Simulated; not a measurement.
# K2Fe2Ru: a trial structure relaxed, part 3 of 3

Where does K2Fe2Ru go from the start given, ThCr2Si2 type (I4/mmm, No. 139)?

DFT PBE, scalar-relativistic, plane waves, PAW. Earlier steps stand in the parts before.

## 4. The relaxation

The input, input.yaml:

```yaml
crystal:
  lattice:
    - [-1.8608839242, 1.8608839242, 7.3279846443]
    - [1.8608839242, -1.8608839242, 7.3279846443]
    - [1.8608839242, 1.8608839242, -7.3279846443]
  atoms:
    - { symbol: K, position: [0.25, 0.75, 0.5] }
    - { symbol: K, position: [0.75, 0.25, 0.5] }
    - { symbol: Fe, position: [0.5702052633, 0.5702052633, 0.0], spin: 2.75 }
    - { symbol: Fe, position: [0.4297947367, 0.4297947367, 0.0], spin: 2.75 }
    - { symbol: Ru, position: [0.0, 0.0, 0.0], spin: 1.04 }
basis:
  ecutwfc: 420
kpoints:
  mp_grid: { grid: [14, 14, 14] }
hamiltonian:
  xc: pbe
scf:
  occupations: { method: gaussian, width: 0.1 }
output:
  forces: true
  stress: true
  eigenvalues: true
  populations: true
magnetization:
  spin_polarized: true
relax:
  adjacent_minimum: "off"
  f_tol: 0.01
  max_steps: 80
  cell: { stress_tol: 0.05 }
```

Started as:

```bash
$ dft run input.yaml --threads 1 --pin off --max-ram 2560MiB --backend cpu --events-out ev --progress --plain --runs-dir out
```

The log of the run:

```text
Warning: RAYON_NUM_THREADS=1 ignored (pool sized by the plan → 1); use --threads N
basis.fft_grid_basis auto: the FFT boxes are laid along the combinations [[1, 0, 1], [0, 1, 1], [0, 0, 1]] of the cell's own vectors, 3.722, 3.722 and 7.786 Å long. The dense box has 25×25×54 points. Along the cell's own vectors, as sized, it would have 54×54×54, 4.67 times as many. Of the 16 symmetry operations that the crystal satisfies within crystal.symmetry.tolerance (time reversal apart; of a slab, those that keep its plane) the dense box along the cell's own vectors carries 16, and the one as laid loses 12 of those. basis.fft_grid_basis: typed keeps the cell's own vectors: state it where this run's energies or levels are differenced outside the engine with another run's, or held beside a run that keeps those vectors.
Engine: dft, aarch64-unknown-linux-gnu
Pseudopotentials: kind: paw
Pseudopotential: K, paw, valence charge 9, recommended cutoff 420 eV (normal), K.paw
Pseudopotential: Fe, paw, valence charge 16, recommended cutoff 420 eV (normal), Fe.paw
Pseudopotential: Ru, paw, valence charge 16, recommended cutoff 420 eV (normal), Ru.paw
Functional definition: PBE
  parameter kappa = 0.804
  parameter beta = 0.06672455060314922
  exchange = pbe_x(kappa = kappa, mu = beta*pi^2/3)
  correlation = pbe_c(beta = beta)
Crystal: 5 atoms, lattice volume = 101.504 Å³
Basis set: ecut = 420 eV, 1981 PW (Γ), FFT grids on a1+a3, a2+a3, a3, exchange–correlation on 50×50×108 points (8 copies of the dense FFT grid, shifted against one another)
Bands: 44, of which v1, the nominal top of the filled ones, is band 33 counted from 1 (32 counted from 0)
Symmetry: 16 space group operations
Space group: I4/mmm (ITA 139), of the structure as read, at distance tolerance 4.7e-5 Å
Magnetic group: BNS 139.531 (UNI 1191), of the structure as read, at distance tolerance 4.7e-5 Å
k-points: 244 of 2744
Non-local potential: K, projectors of the file, l = 0: 3, l = 1: 2, l = 2: 2
Non-local potential: Fe, projectors of the file, l = 0: 3, l = 1: 2, l = 2: 3, l = 3: 1
Non-local potential: Ru, projectors of the file, l = 0: 3, l = 1: 2, l = 2: 2, l = 3: 1
PAW form: soft (Blöchl's): semilocal exchange-correlation on the pseudo side does not see the compensation charge
PAW one-centre angular grid: K, 110 points (default); XC on 64 Gauss nodes
PAW one-centre angular grid: Fe, 590 points (default); XC on 64 Gauss nodes
PAW one-centre angular grid: Ru, 590 points (default); XC on 64 Gauss nodes
Initial density: superposition of atomic densities (chi_scale 0.1, normalization cell, long waves kept (reshape's long-wave potential 0.18 eV rms))
Starting moments: Σ|m| = 6.54 μB on 3 of 5 sites
Initial wavefunctions: pseudopotential atomic-orbital guess
Functional: x = pbe(κ = 0.804, μ = 0.2195149727645171), c = pbe(β = 0.06672455060314922)
SCF iter   1: F=—  HF=-17903.780694 eV  |F-HF|=—  |Δ(HF+E_count)|=         —  Δρ=1.24e-1 (↑1.24e-1 ↓1.11e-1)  dr2=2.17e2  dr2_m=5.13e-1  M=6.190 μB ∫|m|=6.507 μB  β_m=0.30  ethr=3.10e-3  ⟨swp⟩=10.2  Hψ=106136  notcnv=1  defer=13
Mixer restart at iter 1: flushing history
preconditioner: auto → Kerker (q_TF=auto, 2.539 Å⁻¹)  [metal: Δε(μ)=0.002 eV  Ē_g=9.151 eV  σ=0.100 eV  W_gap=0.01  n_scr=32 (ndim 8)  ℏωp=22.7 eV  f_vac=0.000  D(μ)=7.10/eV (n_scr^D=80)]
spin=Collinear: Kerker preconditioning applied to the charge; magnetization (m = ρ↑ − ρ↓) channel mixes plain (no charge-response kernel on spin).
SCF iter   2: F=—  HF=-17910.911557 eV  |F-HF|=—  |Δ(HF+E_count)|=    7.13e0  Δρ=5.27e-2 (↑5.24e-2 ↓5.27e-2)  dr2=5.40e1  dr2_m=2.43e-1  M=6.045 μB ∫|m|=6.569 μB  β_m=0.42  ethr=3.10e-3  ⟨swp⟩=4.0  Hψ=52200  notcnv=0  defer=1183
SCF iter   3: F=—  HF=-17906.405299 eV  |F-HF|=—  |Δ(HF+E_count)|=    4.51e0  Δρ=2.05e-2 (↑2.05e-2 ↓1.91e-2)  dr2=4.88e0  dr2_m=6.54e-2  M=6.005 μB ∫|m|=6.608 μB  β_m=0.71  ethr=3.10e-3  ⟨swp⟩=4.4  Hψ=54812  notcnv=0  defer=1258
SCF iter   4: F=—  HF=-17907.381347 eV  |F-HF|=—  |Δ(HF+E_count)|=   9.76e-1  Δρ=1.14e-2 (↑1.14e-2 ↓1.02e-2)  dr2=7.24e-1  dr2_m=1.83e-2  M=6.193 μB ∫|m|=6.707 μB  β_m=0.69  ethr=3.10e-3  ⟨swp⟩=3.1  Hψ=45229  notcnv=0  defer=1373
SCF iter   5: F=—  HF=-17907.602457 eV  |F-HF|=—  |Δ(HF+E_count)|=   2.21e-1  Δρ=8.60e-3 (↑8.60e-3 ↓7.53e-3)  dr2=5.70e-1  dr2_m=4.16e-3  M=6.227 μB ∫|m|=6.757 μB  β_m=0.65  ethr=1.10e-3  ⟨swp⟩=2.9  Hψ=32976  notcnv=0  defer=1365
SCF iter   6: F=—  HF=-17907.663342 eV  |F-HF|=—  |Δ(HF+E_count)|=   6.09e-2  Δρ=5.59e-3 (↑5.59e-3 ↓4.08e-3)  dr2=1.90e-1  dr2_m=3.31e-3  M=6.237 μB ∫|m|=6.777 μB  β_m=0.69  ethr=8.64e-4  ⟨swp⟩=2.9  Hψ=33198  notcnv=0  defer=1356
SCF iter   7: F=—  HF=-17907.743871 eV  |F-HF|=—  |Δ(HF+E_count)|=         —  Δρ=2.51e-3 (↑2.16e-3 ↓2.51e-3)  dr2=9.90e-3  dr2_m=4.25e-3  M=6.304 μB ∫|m|=6.872 μB  β_m=0.69  ethr=2.89e-4  ⟨swp⟩=2.3  Hψ=33915  notcnv=0  defer=1320
Mixer restart at iter 7: flushing history
SCF iter   8: F=—  HF=-17907.744985 eV  |F-HF|=—  |Δ(HF+E_count)|=   1.11e-3  Δρ=1.52e-3 (↑1.52e-3 ↓1.41e-3)  dr2=4.64e-3  dr2_m=1.75e-3  M=6.316 μB ∫|m|=6.899 μB  β_m=0.82  ethr=1.50e-5  ⟨swp⟩=2.1  Hψ=28143  notcnv=0  defer=1312
SCF iter   9: F=—  HF=-17907.745297 eV  |F-HF|=—  |Δ(HF+E_count)|=   3.12e-4  Δρ=1.03e-3 (↑8.16e-4 ↓1.03e-3)  dr2=3.65e-3  dr2_m=4.90e-5  M=6.332 μB ∫|m|=6.936 μB  β_m=0.65  ethr=7.02e-6  ⟨swp⟩=2.1  Hψ=30480  notcnv=0  defer=1313
SCF iter  10: F=—  HF=-17907.744989 eV  |F-HF|=—  |Δ(HF+E_count)|=   3.09e-4  Δρ=3.86e-4 (↑3.86e-4 ↓2.84e-4)  dr2=5.28e-4  dr2_m=2.96e-5  M=6.335 μB ∫|m|=6.942 μB  β_m=0.83  ethr=5.54e-6  ⟨swp⟩=2.0  Hψ=28311  notcnv=0  defer=1312
SCF iter  11: F=—  HF=-17907.745210 eV  |F-HF|=—  |Δ(HF+E_count)|=   2.21e-4  Δρ=1.51e-4 (↑1.51e-4 ↓1.39e-4)  dr2=6.38e-5  dr2_m=7.06e-6  M=6.337 μB ∫|m|=6.943 μB  β_m=0.84  ethr=8.01e-7  ⟨swp⟩=2.0  Hψ=27902  notcnv=0  defer=1311
SCF iter  12: F=—  HF=-17907.745158 eV  |F-HF|=—  |Δ(HF+E_count)|=   5.20e-5  Δρ=1.08e-4 (↑1.08e-4 ↓1.04e-4)  dr2=5.13e-5  dr2_m=1.02e-6  M=6.338 μB ∫|m|=6.944 μB  β_m=0.92  ethr=9.66e-8  ⟨swp⟩=2.0  Hψ=34354  notcnv=0  defer=1311
SCF iter  13: F=—  HF=-17907.745161 eV  |F-HF|=—  |Δ(HF+E_count)|=   3.17e-6  Δρ=5.27e-5 (↑5.27e-5 ↓4.68e-5)  dr2=1.43e-5  dr2_m=6.25e-7  M=6.339 μB ∫|m|=6.944 μB  β_m=0.96  ethr=7.77e-8  ⟨swp⟩=2.0  Hψ=25078  notcnv=0  defer=1311
SCF iter  14: F=—  HF=-17907.745160 eV  |F-HF|=—  |Δ(HF+E_count)|=   6.68e-7  Δρ=2.28e-5 (↑6.82e-6 ↓2.28e-5)  dr2=1.46e-6  dr2_m=1.40e-7  M=6.339 μB ∫|m|=6.945 μB  β_m=0.98  ethr=2.16e-8  ⟨swp⟩=2.0  Hψ=25699  notcnv=0  defer=1311
SCF iter  15: F=—  HF=-17907.745160 eV  |F-HF|=—  |Δ(HF+E_count)|=   7.07e-8  Δρ=3.63e-6 (↑3.63e-6 ↓2.59e-6)  dr2=5.66e-8  dr2_m=1.78e-9  M=6.340 μB ∫|m|=6.945 μB  β_m=0.99  ethr=2.22e-9  ⟨swp⟩=2.0  Hψ=27611  notcnv=0  defer=1311
SCF iter  16: F=—  HF=-17907.745160 eV  |F-HF|=—  |Δ(HF+E_count)|=   1.72e-8  Δρ=2.12e-6 (↑1.49e-6 ↓2.12e-6)  dr2=1.64e-8  dr2_m=2.22e-10  M=6.340 μB ∫|m|=6.945 μB  β_m=0.99  ethr=8.57e-11  ⟨swp⟩=2.0  Hψ=27864  notcnv=0  defer=1311
SCF iter  17: F=-17907.745160 eV  HF=-17907.745160 eV  |F-HF|=6.84e-10  |Δ(HF+E_count)|=   1.49e-9  Δρ=5.23e-7 (↑5.23e-7 ↓3.45e-7)  dr2=8.37e-10  dr2_m=2.97e-11  M=6.340 μB ∫|m|=6.945 μB  ethr=2.48e-11  ⟨swp⟩=10.0  Hψ=86164  notcnv=0
SCF 1 converged in 17 iterations: F = -17907.745160 eV  dr2 = 8.37e-10
relax step   1: F+E_penalty+E_count = -17907.74516038 eV  Δ(F+E_penalty+E_count) = +0.000e0 eV  max|allowed force component| = 1.269e-2 eV/Å  Δτ_max = 0.0000 Å  P = -0.056 GPa  Ω = 101.504 Å³  (17 SCF iters, dr2 threshold 1.00e-7 eV, accepted)
[... 18 lines left out ...]
relax step   2: F+E_penalty+E_count = -17907.74520854 eV  Δ(F+E_penalty+E_count) = -4.815e-5 eV  max|allowed force component| = 1.017e-3 eV/Å  Δτ_max = 0.0006 Å  P = -0.022 GPa  Ω = 101.442 Å³  energy of the carried Pulay correction = +1.433e-5 eV  (10 SCF iters, dr2 threshold 1.24e-8 eV, accepted)
[... 14 lines left out ...]
relax step   3: F+E_penalty+E_count = -17907.74519670 eV  Δ(F+E_penalty+E_count) = +1.184e-5 eV  max|allowed force component| = 1.022e-3 eV/Å  Δτ_max = 0.0000 Å  P = -0.022 GPa  Ω = 101.442 Å³  stress off target by 2.96e-2 GPa  SCF on the basis re-selected at this cell (its energy is not comparable with the rows above)  (8 SCF iters)
basis re-selected at this cell: Δ(F+E_penalty+E_count) = +1.184e-5 eV, ΔP = +0.000 GPa vs the last step (what re-selecting the basis moved, of the pressure what is left beyond the Pulay correction that the steps carried, after the strain that the cell walked since its last selection, with what the two solves' SCF thresholds leave and, on support functions, any second-order correction that the steps lacked; it is no measure of the basis error at this ecutwfc). This SCF's stress stands 2.96e-2 GPa from its target on what of the cell is left free (relax.cell.stress_tol is 5.00e-2 GPa) and its largest allowed force component is 1.02e-3 eV/Å (relax.f_tol is 1.00e-2 eV/Å): within both
SCF converged after 8 iterations
Magnetization: 6.3362 μB (36.1681 up, 29.8319 down)
Absolute magnetization: 6.9449 μB (∫|ρ↑−ρ↓|, with the PAW one-centre terms)
Spin contamination: 0.2815 ħ² per cell (⟨S²⟩ above its minimum at these occupations)
Per-site moments (μB) at R_I (Å): [(-0.003137008322857915, 1.0850535011431035), (-0.0031370083228578634, 1.0850535011431035), (2.4961275727859467, 0.8486324723885951), (2.496127572785947, 0.8486324723885951), (0.8879016615590439, 1.1650688257098811)]
Free energy (F): -17907.745197 eV
Harris-Foulkes:  -17907.745197 eV  (|F-HF|=2.18e-11)
Internal energy: -17907.729752 eV  (E = F + TS)
E sigma→0 (E₀):  -17907.737474 eV
Entropy (-TS):   -0.015445 eV (-3.089 meV/atom)
Fermi energy:    11.087363 eV
--- Per-component energies (eV) ---
  E_band       = -1022.592695
  E_kinetic    = 1720.853562
  E_local      = -9860.980546  (includes V_loc(G=0)·N_el)
  E_nonlocal   = 821.659550
  E_hartree    = 4026.989578
  E_xc         = -690.400490
  E_vxc        = -864.158011  (∫ρ·V_xc dr)
  E_paw        = -7767.037694  (= ΣΔE_a)
  E_vpaw       = -893.947833  (= ΣTr[D̂ρ^β])
  E_aug_tail   = 0.001447  (compensation charges beyond the density's cutoff)
  E_ewald      = -6158.815159
  E_smearing   = -0.015445  (= −TS)
  E_closure    = -0.000000  (closes the sum)
  Σ components = -17907.745197   (vs F -17907.745197, Δ=0.00e0)
--- Forces (eV/Å), atoms counted from 1 ---
  atom   1  K      0.00000000     0.00000000     0.00000000
  atom   2  K      0.00000000     0.00000000     0.00000000
  atom   3  Fe    -0.00000000     0.00000000    -0.00102152
  atom   4  Fe     0.00000000     0.00000000     0.00102152
  atom   5  Ru     0.00000000     0.00000000     0.00000000
  max |Σ_I F_I| component: 2.71e-20 eV/Å
--- Stress (GPa, compression-positive) ---
       -0.029645      -0.000000       0.000000
       -0.000000      -0.029645       0.000000
       -0.000000      -0.000000      -0.007207
  P = ⅓ Tr σ = -0.0222 GPa (-0.222 kbar)
--- Band table (eV; the first three rows and the last of 488) ---
  k-point 0 ↑: bands = ["-77.3340", "-77.2109", "-61.2965", "-43.6704", "-43.3828", "-43.3828", "-43.2998", "-43.2998", "-42.9809", "-31.3637", "-31.3637", "-31.1175", "-22.2532", "-20.8204", "-6.4944", "-6.4944", "-5.4059", "-4.1850", "-3.6800", "-3.6800", "5.3817", "7.2297", "7.5016", "7.8506", "7.8506", "8.1038", "8.6928", "8.8324", "8.9345", "9.4423", "9.4845", "9.6871", "9.6871", "10.2026", "10.2026", "10.3440", "11.0978", "11.3728", "11.6312", "13.4001", "14.0407", "14.0407", "14.0426", "17.8007"]
[... 3 lines left out ...]
--- Relaxed structure (2 steps of the walk, 2 accepted, 1 SCFs on fresh bases) ---
  F+E_penalty+E_count = -17907.74519670 eV   max|allowed force component| = 1.022e-3 eV/Å   (the final SCF, on the basis selected at the relaxed cell)
  cell:  # Å, volume = 101.4425 Å³
    - [-1.8599968208690756, 1.8599968208690756, 7.3305294196860515]
    - [1.8599968208690756, -1.8599968208690756, 7.3305294196860515]
    - [1.8599968208690756, 1.8599968208690756, -7.3305294196860515]
  atoms:
    - { symbol: K, position: [0.24999999999999997, 0.75, 0.49999999999999994] }
    - { symbol: K, position: [0.75, 0.24999999999999997, 0.49999999999999994] }
    - { symbol: Fe, position: [0.5701617415458882, 0.5701617415458882, -3.958790527380767e-36] }
    - { symbol: Fe, position: [0.42983825845411183, 0.42983825845411183, -5.195444958740336e-36] }
    - { symbol: Ru, position: [-2.2639626784664976e-36, 2.106293849073295e-35, 1.8798975812266452e-35] }
--- Löwdin populations: 5 sites ---
  site symbol       q [e]    m [muB]
     0      K      8.4233    -0.0442
     1      K      8.4233    -0.0442
     2     Fe     15.8207     2.8173
     3     Fe     15.8207     2.8173
     4     Ru     16.4088     0.9337
  spilling = 0.016715 (of n_electrons = 66.000000)
```

It took 9.7 min on 1 thread of Arm Neoverse V1, shared host; peak memory 1.4 GiB.

The steps of the relaxation:

```csv
step,E - E(step 1) (eV/cell),largest force component (eV/Å),pressure (GPa),volume (Å³)
1,0.0000,0.0127,-0.06,101.50
2,0.0000,0.0010,-0.02,101.44
3,0.0000,0.0010,-0.02,101.44
```

Step 1 is the start. Step 3 repeats the geometry before it on a plane-wave basis chosen anew for that cell, so its energy need not be comparable with the rows above.

Lengths and angles in the start's conventional setting:

|  | before | after | change |
| --- | --- | --- | --- |
| a (Å) | 3.722 | 3.720 | 0.0 % |
| b (Å) | 3.722 | 3.720 | 0.0 % |
| c (Å) | 14.656 | 14.661 | 0.0 % |
| volume (Å³/atom) | 20.30 | 20.29 | -0.1 % |
| shortest distance (Å) | 2.058 | 2.057 | 0.0 % |
| space group (0.01 Å) | I4/mmm | I4/mmm | same |

Forces and stress were held to the start's 16 operations: a distortion of lower symmetry was not tested.

By site:

```
atom  moment in the atom's sphere (μB)  Löwdin electrons
  K1                              0.00              8.42
  K2                              0.00              8.42
 Fe3                              2.50             15.82
 Fe4                              2.50             15.82
 Ru5                              0.89             16.41
```

The Löwdin counts miss 1.10 of the 66 electrons, which the atomic orbitals do not span, so they are no charges.

## 5. Results

What follows sums up all 3 parts. Changes of volume or cell count from the first structure of part 1.

Formation energies count from the elements, computed with the same settings in runs not shown here.

| quantity | value |
| --- | --- |
| cell (conventional) | a = 3.720 Å, b = 3.720 Å, c = 14.661 Å, α = 90.00°, β = 90.00°, γ = 90.00° |
| space group | I4/mmm (No. 139) |
| volume | 20.29 Å³/atom |
| gap on the mesh | none (metal) |
| formation energy from the elements | +1.498 eV/atom |
| largest moment | 2.50 μB |

**Reading.** The space group stayed I4/mmm, and from the first guess the volume went from 21.17 to 20.29 Å³/atom. The formation energy of +1.50 eV/atom is positive, so the elements lie lower than this structure; another structure of the compound can lie lower.
